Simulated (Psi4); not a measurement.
# CH3NSn (SMILES N#[C][SnH3]) at wB97M-V/def2-SVPD (core potential)

Aim: the energy change on altering one bond length of CH3NSn at wB97M-V/def2-SVPD (core potential), from 2 runs. 

The results are computed with Psi4 1.11.

3 further runs of the same task are left out: 3 set aside as unsound or not needed.

## (1) The structure to begin with

CH3NSn has 6 atoms, charge 0, and is taken as a singlet. As SMILES, `N#[C][SnH3]`. The coordinates come from a PBE0-D4/def2-TZVP relaxation.

Bond lengths: N1–C2 1.152 Å, C2–Sn3 2.112 Å, Sn3–H4 1.695 Å, Sn3–H5 1.695 Å, Sn3–H6 1.695 Å. Angles: N1–C2–Sn3 179.8°, C2–Sn3–H4 106.1°, C2–Sn3–H5 106.0°, C2–Sn3–H6 106.1°, H4–Sn3–H5 112.7°, H4–Sn3–H6 112.6°, H5–Sn3–H6 112.6°.

## (2) A single-point energy at wB97M-V/def2-SVPD (core potential)

ch3nsn.xyz

```xyz
6
CH3NSn
N      2.057000    -0.924700     1.310700
C      1.149600    -0.518100     0.728500
Sn    -0.513900     0.221600    -0.342800
H     -0.145000     1.830100    -0.731400
H     -0.663700    -0.763700    -1.714300
H     -1.841900     0.090700     0.703000
```

run.py

```python
import numpy as np
from ase.calculators.psi4 import Psi4
from ase.io import read

a = read('ch3nsn.xyz')
calc = Psi4(atoms=a, method='wb97m-v', basis='def2-SVPD', memory='1600MB', num_threads=1, charge=0, multiplicity=1, label='ch3nsn')
calc.psi4.set_options({'puream': True, 'e_convergence': 1e-09, 'd_convergence': 1e-08, 'scf_type': 'pk', 'dft_radial_points': 99, 'dft_spherical_points': 590})
a.calc = calc

print(f'energy: {a.get_potential_energy():.6f} eV')
```

On the command line:

```
python run.py
```

ch3nsn.dat:

```text
[...]
    !!!  WARNING: ECP capability is in beta. Please check occupations closely.  !!!
[...]
  Running in c1 symmetry.
[...]
  Nuclear repulsion =  104.330604119022212
[...]
  Multiplicity = 1
[...]
  Nalpha       = 19
  Nbeta        = 19
[...]
    Number of basis functions: 96
[...]
   @RKS iter   1:  -308.65964066187257   -1.83890e+00   4.30839e-03 ADIIS/DIIS
[...]
   @RKS iter  11:  -308.75445619673951   -4.66116e-12   4.36782e-09 DIIS
[...]
    Orbital Energies [Eh]
    ---------------------
    Doubly Occupied:
       1A    -14.523093     2A    -10.384194     3A     -5.295978
       4A     -3.628506     5A     -3.624804     6A     -3.624804
       7A     -1.189175     8A     -1.185092     9A     -1.185091
      10A     -1.180729    11A     -1.180727    12A     -1.018278
      13A     -0.694650    14A     -0.536182    15A     -0.469948
      16A     -0.469938    17A     -0.458304    18A     -0.433892
      19A     -0.433877
[...]
  @RKS Final Energy:  -308.75445619673951
   => Energetics <=
    Nuclear Repulsion Energy =            104.3306041190222118
    One-Electron Energy =                -709.9032903788246358
    Two-Electron Energy =                 318.5537824097474413
    DFT Exchange-Correlation Energy =     -21.8835270275961022
    Empirical Dispersion Energy =           0.0000000000000000
    VV10 Nonlocal Energy =                  0.1479746809114933
    Total Energy =                       -308.7544561967395111
[...]
 Multipole Moments:
 ------------------------------------------------------------------------------------
     Multipole            Electronic (a.u.)      Nuclear  (a.u.)        Total (a.u.)
 ------------------------------------------------------------------------------------
 L = 1.  Multiply by 2.5417464519 to convert [e a0] to [Debye]
 Dipole X            :        -25.6761662           24.3291123           -1.3470539
 Dipole Y            :         11.4405564          -10.8395568            0.6009996
 Dipole Z            :        -16.5200271           15.6537593           -0.8662677
 Magnitude           :                                                    1.7106064
[...]
```

The script printed:

```text
energy: -8401.636694 eV
```

Run time: 62 s. Hardware: 1 thread of Intel Xeon 6975P-C (Granite Rapids), shared host; peak memory 0.89 GiB.

## (3) The distorted shape, same level

run.py

```python
import psi4

psi4.set_memory('1600 MB')
psi4.set_num_threads(1)
psi4.core.set_output_file('output.dat', False)

mol = psi4.geometry("""
0 1
N      1.872549    -1.728955     1.505001
C      0.965149    -1.322355     0.922801
Sn    -0.698351    -0.582655    -0.148499
H     -0.145000     1.830100    -0.731400
H     -0.848151    -1.567955    -1.519999
H     -2.026351    -0.713555     0.897301
symmetry c1
no_reorient
no_com
""")

psi4.set_options({
    'basis': 'def2-SVPD',
    'reference': 'rks',
    'puream': True,
    'e_convergence': 1e-09,
    'd_convergence': 1e-08,
    'scf_type': 'pk',
    'dft_radial_points': 99,
    'dft_spherical_points': 590,
})

e_tot = psi4.energy('WB97M-V')
print('E =', round(e_tot, 9))
for k, v in sorted(psi4.core.scalar_variables().items()):
    print(f'{k:45s} {v:18.10f}')
```

On the command line:

```
python run.py
```

output.dat:

```text
[...]
    !!!  WARNING: ECP capability is in beta. Please check occupations closely.  !!!
[...]
  Running in c1 symmetry.
[...]
  Nuclear repulsion =  101.661010717121925
[...]
  Multiplicity = 1
[...]
  Nalpha       = 19
  Nbeta        = 19
[...]
    Number of basis functions: 96
[...]
   @RKS iter   1:  -308.52170768186556   -1.80119e+00   4.86509e-03 DIIS/ADIIS
[...]
   @RKS iter  11:  -308.67745515518749   -3.96199e-11   8.92929e-09 DIIS
[...]
    Orbital Energies [Eh]
    ---------------------
    Doubly Occupied:
       1A    -14.532100     2A    -10.393339     3A     -5.315267
       4A     -3.647026     5A     -3.645376     6A     -3.643038
       7A     -1.206458     8A     -1.202777     9A     -1.201744
      10A     -1.199156    11A     -1.198548    12A     -1.026625
      13A     -0.692846    14A     -0.539378    15A     -0.479760
      16A     -0.467681    17A     -0.461785    18A     -0.443667
      19A     -0.373213
[...]
  @RKS Final Energy:  -308.67745515518749
   => Energetics <=
    Nuclear Repulsion Energy =            101.6610107171219255
    One-Electron Energy =                -704.1497702729748198
    Two-Electron Energy =                 315.4674987952417382
    DFT Exchange-Correlation Energy =     -21.8044950190733751
    Empirical Dispersion Energy =           0.0000000000000000
    VV10 Nonlocal Energy =                  0.1483006244970398
    Total Energy =                       -308.6774551551874879
[...]
 Multipole Moments:
 ------------------------------------------------------------------------------------
     Multipole            Electronic (a.u.)      Nuclear  (a.u.)        Total (a.u.)
 ------------------------------------------------------------------------------------
 L = 1.  Multiply by 2.5417464519 to convert [e a0] to [Debye]
 Dipole X            :         -2.3738287            0.9741784           -1.3996503
 Dipole Y            :         63.0499944          -62.9404183            0.1095760
 Dipole Z            :        -22.3570983           21.6387569           -0.7183415
 Magnitude           :                                                    1.5770360
[...]
```

Standard output:

```text
E = -308.677455155
CURRENT ENERGY                                   -308.6774551552
CURRENT REFERENCE ENERGY                         -308.6774551552
DD SOLVATION ENERGY                                 0.0000000000
DFT FUNCTIONAL TOTAL ENERGY                      -308.6774551552
DFT TOTAL ENERGY                                 -308.6774551552
DFT VV10 ENERGY                                     0.1483006245
DFT XC ENERGY                                     -21.8044950191
GRID ELECTRONS ALPHA                               18.9999999868
GRID ELECTRONS BETA                                18.9999999868
GRID ELECTRONS TOTAL                               37.9999999736
NUCLEAR REPULSION ENERGY                          101.6610107171
ONE-ELECTRON ENERGY                              -704.1497702730
PCM POLARIZATION ENERGY                             0.0000000000
PE ENERGY                                           0.0000000000
SCF ITERATION ENERGY                             -308.6774551552
SCF ITERATIONS                                     11.0000000000
SCF TOTAL ENERGY                                 -308.6774551552
TWO-ELECTRON ENERGY                               315.4674987952
XC GRID RADIAL POINTS                              99.0000000000
XC GRID SPHERICAL POINTS                          590.0000000000
XC GRID TOTAL POINTS                           337801.0000000000
```

Wall time 63 s (1 thread of Intel Xeon 6975P-C (Granite Rapids), shared host); peak memory 0.87 GiB.

## (4) Summary of results

Level: wB97M-V/def2-SVPD (core potential).

| quantity | value |
| --- | --- |
| first shape: total energy | -308.75446 Eh |
| first shape: dipole moment | 4.35 D |
| first shape: HOMO energy | -11.81 eV |
| first shape: LUMO energy | 0.58 eV |
| first shape: HOMO–LUMO gap | 12.39 eV |
| distorted shape: total energy | -308.67746 Eh |
| distorted shape: dipole moment | 4.01 D |
| distorted shape: HOMO energy | -10.16 eV |
| distorted shape: LUMO energy | -1.31 eV |
| distorted shape: HOMO–LUMO gap | 8.85 eV |
| energy change with the Sn3–H4 bond stretched from 1.695 to 2.543 Å | 2.095 eV |

With the Sn3–H4 bond stretched from 1.695 to 2.543 Å the energy rises by 2.10 eV (48 kcal/mol). The first shape isn't relaxed at this level, so the change isn't measured from a minimum.
